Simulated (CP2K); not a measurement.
# CH3BClF (SMILES CB(F)Cl) at PM6

What is the vertical ionisation energy of CH3BClF at PM6? 

The results are computed with CP2K 2026.2.

1 further run of the same task is left out (set aside as unsound or not needed).

## Step 1: The structure to begin with

The species is CH3BClF (7 atoms), meant as a singlet with charge 0. As SMILES, `CB(F)Cl`. The shape is that of a GFN2-xTB optimisation.

Bond lengths: C1–B2 1.577 Å, B2–F3 1.325 Å, B2–Cl4 1.712 Å, C1–H5 1.085 Å, C1–H6 1.089 Å, C1–H7 1.089 Å. Angles: C1–B2–F3 119.7°, C1–B2–Cl4 124.2°, F3–B2–Cl4 116.1°, B2–C1–H5 113.4°, B2–C1–H6 110.4°, B2–C1–H7 110.4°, H5–C1–H6 108.2°, H5–C1–H7 108.2°, H6–C1–H7 106.0°.

## Step 2: Energy and gradient at PM6

File job.inp:

```
&global
    project_name job
    run_type ENERGY_FORCE
    print_level MEDIUM
&end global

&force_eval
    method QUICKSTEP
    &dft
        # Quickstep
        &qs
            method PM6
            eps_default 1.0E-10
            &se
                &coulomb
                    cutoff [angstrom] 50
                    rc_range [angstrom] 0
                &end coulomb
                &exchange
                    cutoff [angstrom] 50
                    rc_range [angstrom] 0
                &end exchange
            &end se
        &end qs
        &poisson
            periodic NONE
            poisson_solver ANALYTIC
        &end poisson
        &scf
            scf_guess ATOMIC
            eps_scf 1.0E-06
            max_scf 100
            added_mos 8
            &diagonalization
                algorithm STANDARD
            &end diagonalization
            &mixing
                method DIRECT_P_MIXING
                alpha 0.4
            &end mixing
        &end scf
        &print
            &moments
                periodic F
                reference COM
                max_moment 1
            &end moments
            &mo ON
                energies T
                occupation_numbers T
                ndigits 6
                &each
                    qs_scf 0
                &end each
                add_last NUMERIC
            &end mo
            &hirshfeld OFF
            &end hirshfeld
        &end print
    &end dft
    &subsys
        &cell
            abc 17.9 19.3 17.9
            periodic NONE
        &end cell
        &coord
            C     -0.096840     0.723150    -0.107170
            B      0.151170    -0.810570     0.161040
            F      1.064390    -1.182160     1.046850
            Cl    -0.693990    -2.074230    -0.626440
            H     -0.872950     0.913040    -0.841320
            H     -0.371510     1.229760     0.816780
            H      0.819730     1.201000    -0.449750
        &end coord
        &topology
            &center_coordinates
            &end center_coordinates
        &end topology
    &end subsys
    # extra output
    &print
        &forces ON
        &end forces
    &end print
&end force_eval
```

Launch:

```sh
$ OMP_NUM_THREADS=1 cp2k.psmp -i job.inp -o job.out
```

What it wrote:

```text
CP2K| version string:                                       CP2K version 2026.2
[...]
 GLOBAL| Method name                                                        CP2K
[...]
 GLOBAL| Run type                                                   ENERGY_FORCE
[...]
                             - Atoms:                                          7
[...]
                             - Spherical basis functions:                     24
[...]
 Number of electrons:                                                         24
[...]
     1 P_Mix/Diag. 0.40E+00    0.0     0.70951271       -30.5580152910 -3.06E+01
[...]
    16 DIIS/Diag.  0.25E-06    0.0     0.00000023       -34.8172346676 -5.21E-12
  *** SCF run converged in    16 steps ***
  Core-core repulsion energy [eV]:                           1284.02694309452841
  Core Hamiltonian energy [eV]:                             -1551.11731515425936
  Two-electron integral energy [eV]:                        -1360.66953060897958
  Electronic energy [eV]:                                   -2231.45208045874915
  Total energy [eV]:                                         -947.42513736422086
  Atomic reference energy [eV]:                               941.69543995209210
  Heat of formation [kcal/mol]:                              -132.12997170333543
[...]
 SE_DIPOLE| Moment [Debye]          0.33804467      -1.75263649       0.36330555
 SE_DIPOLE| Derivative [a.u.]       0.00000000       0.00000000       0.00000000
 ENERGY| Total FORCE_EVAL ( QS ) energy [hartree]            -34.817234667613491
 FORCES| Atomic forces [hartree/bohr]
 FORCES|   Atom     x               y               z               |f|
 FORCES|      1  1.08264842E-03 -7.26197194E-03  1.21387097E-03   7.44189806E-03
 FORCES|      2  6.69683190E-03  2.68999698E-02  5.95781213E-03   2.83540378E-02
 FORCES|      3  8.18342590E-03 -7.44382510E-04  7.84842723E-03   1.13631147E-02
 FORCES|      4 -1.52799632E-02 -1.71055676E-02 -1.43711872E-02   2.70667460E-02
 FORCES|      5 -2.15394561E-03 -1.61782722E-03 -2.03025299E-03   3.37324381E-03
 FORCES|      6 -1.70571247E-03 -3.68608084E-06  3.29362423E-03   3.70910086E-03
 FORCES|      7  3.17671505E-03 -1.66534517E-04 -1.91229434E-03   3.71161984E-03
 FORCES| Sum    -3.33066907E-16  7.07767178E-16 -2.77555756E-17
 FORCES| Total atomic force                                       7.82712154E-16
[...]
```

Wall time 0.44 s (1 thread of Arm Neoverse N1, shared host); peak memory 0.13 GiB.

## Step 3: The doublet cation at the same level

File gas.inp:

```
&GLOBAL
    PROJECT gas
    RUN_TYPE ENERGY_FORCE
    PRINT_LEVEL MEDIUM
&END GLOBAL
&FORCE_EVAL
    METHOD QS
    &DFT
        CHARGE 1
        MULTIPLICITY 2
        LSD T
        &QS
            METHOD PM6
            EPS_DEFAULT 1.0E-10
            &SE
                &COULOMB
                    CUTOFF [angstrom] 50
                    RC_RANGE [angstrom] 0
                &END COULOMB
                &EXCHANGE
                    CUTOFF [angstrom] 50
                    RC_RANGE [angstrom] 0
                &END EXCHANGE
            &END SE
        &END QS
        &POISSON
            PERIODIC NONE
            POISSON_SOLVER ANALYTIC
        &END POISSON
        &SCF
            SCF_GUESS ATOMIC
            EPS_SCF 1.0E-06
            MAX_SCF 30
            &OT ON
                MINIMIZER DIIS
                PRECONDITIONER FULL_SINGLE_INVERSE
            &END OT
            &OUTER_SCF
                EPS_SCF 1.0E-06
                MAX_SCF 10
            &END OUTER_SCF
        &END SCF
        &PRINT
            &MOMENTS
                PERIODIC F
                REFERENCE COM
                MAX_MOMENT 1
            &END MOMENTS
            &MO_CUBES
                NLUMO 1
                NHOMO -1
                WRITE_CUBE F
            &END MO_CUBES
            &HIRSHFELD OFF
            &END HIRSHFELD
        &END PRINT
    &END DFT
    &SUBSYS
        &CELL
            ABC [angstrom] 17.9 19.3 17.9
            PERIODIC NONE
        &END CELL
        &COORD
            C     -0.096840     0.723150    -0.107170
            B      0.151170    -0.810570     0.161040
            F      1.064390    -1.182160     1.046850
            Cl    -0.693990    -2.074230    -0.626440
            H     -0.872950     0.913040    -0.841320
            H     -0.371510     1.229760     0.816780
            H      0.819730     1.201000    -0.449750
        &END COORD
        &TOPOLOGY
            &CENTER_COORDINATES
            &END CENTER_COORDINATES
        &END TOPOLOGY
    &END SUBSYS
    &PRINT
        &FORCES ON
        &END FORCES
    &END PRINT
&END FORCE_EVAL
```

Launch:

```sh
$ OMP_NUM_THREADS=1 cp2k.psmp -i gas.inp > gas.out 2>&1
```

What it wrote:

```text
CP2K| version string:                                       CP2K version 2026.2
[...]
 GLOBAL| Method name                                                        CP2K
[...]
 GLOBAL| Run type                                                   ENERGY_FORCE
[...]
                             - Atoms:                                          7
[...]
                             - Spherical basis functions:                     24
[...]
 Number of electrons:                                                         12
[...]
     1 OT DIIS     0.80E-01    0.0     0.15504379       -30.9575515657 -3.10E+01
[...]
     6 OT DIIS     0.80E-01    0.0     0.00000087       -34.4114140096 -8.26E-10
  *** SCF run converged in     6 steps ***
  Core-core repulsion energy [eV]:                           1284.02694309452841
  Core Hamiltonian energy [eV]:                             -1499.06454254532082
  Two-electron integral energy [eV]:                        -1442.68919242151264
  Electronic energy [eV]:                                   -2220.40913875607748
  Total energy [eV]:                                         -936.38219566154874
  Atomic reference energy [eV]:                               941.69543995209210
  Heat of formation [kcal/mol]:                               122.52633381237851
[...]
 SE_DIPOLE| Moment [Debye]          2.06328174      -0.24430927       1.99281396
 SE_DIPOLE| Derivative [a.u.]       0.00000000       0.00000000       0.00000000
 *** WARNING in qs_scf_post_se.F:140 :: Printing of MO cube files not ***
 *** implemented for Semi-Empirical method.                           ***
 ENERGY| Total FORCE_EVAL ( QS ) energy [hartree]            -34.411414010499513
 FORCES| Atomic forces [hartree/bohr]
 FORCES|   Atom     x               y               z               |f|
 FORCES|      1 -1.30113836E-02 -1.55521175E-02 -1.21613925E-02   2.36445327E-02
 FORCES|      2  3.31460332E-02  2.20753549E-02  3.14593842E-02   5.07510952E-02
 FORCES|      3 -1.10875394E-03  2.76998279E-03 -1.16069607E-03   3.20146144E-03
 FORCES|      4 -2.15731198E-02 -1.42515497E-02 -2.04675346E-02   3.29761450E-02
 FORCES|      5 -4.53151865E-03  4.15496644E-03 -4.36670189E-03   7.54098752E-03
 FORCES|      6 -2.83369010E-03  5.42651854E-04  1.01409953E-02   1.05434367E-02
 FORCES|      7  9.91243296E-03  2.60711154E-04 -3.44405452E-03   1.04969428E-02
 FORCES| Sum     8.04911693E-16  3.60822483E-16  4.71844785E-16
 FORCES| Total atomic force                                       1.00035654E-15
[...]
```

Wall time 1.8 s (1 thread of Arm Neoverse N1, shared host); peak memory 0.14 GiB.

## Step 4: Results

Level: PM6.

```
                                                  quantity            value
                             singlet CH3BClF: total energy     -34.81723 Eh
                            singlet CH3BClF: dipole moment           1.82 D
                              singlet CH3BClF: HOMO energy        -11.19 eV
                              singlet CH3BClF: LUMO energy          0.28 eV
                            singlet CH3BClF: HOMO–LUMO gap         11.47 eV
singlet CH3BClF: heat of formation at this unrelaxed shape  -132.1 kcal/mol
                 singlet CH3BClF: largest force on an atom       1.458 eV/Å
                              doublet cation: total energy     -34.41141 Eh
 doublet cation: heat of formation at this unrelaxed shape   122.5 kcal/mol
                  doublet cation: largest force on an atom       2.610 eV/Å
        vertical ionisation energy (to the doublet cation)        11.043 eV
```

**Reading.** The vertical ionisation energy comes to 11.04 eV (255 kcal/mol). The largest force (singlet CH3BClF) is 1.46 eV/Å: the shape isn't a stationary point for this species at this level.
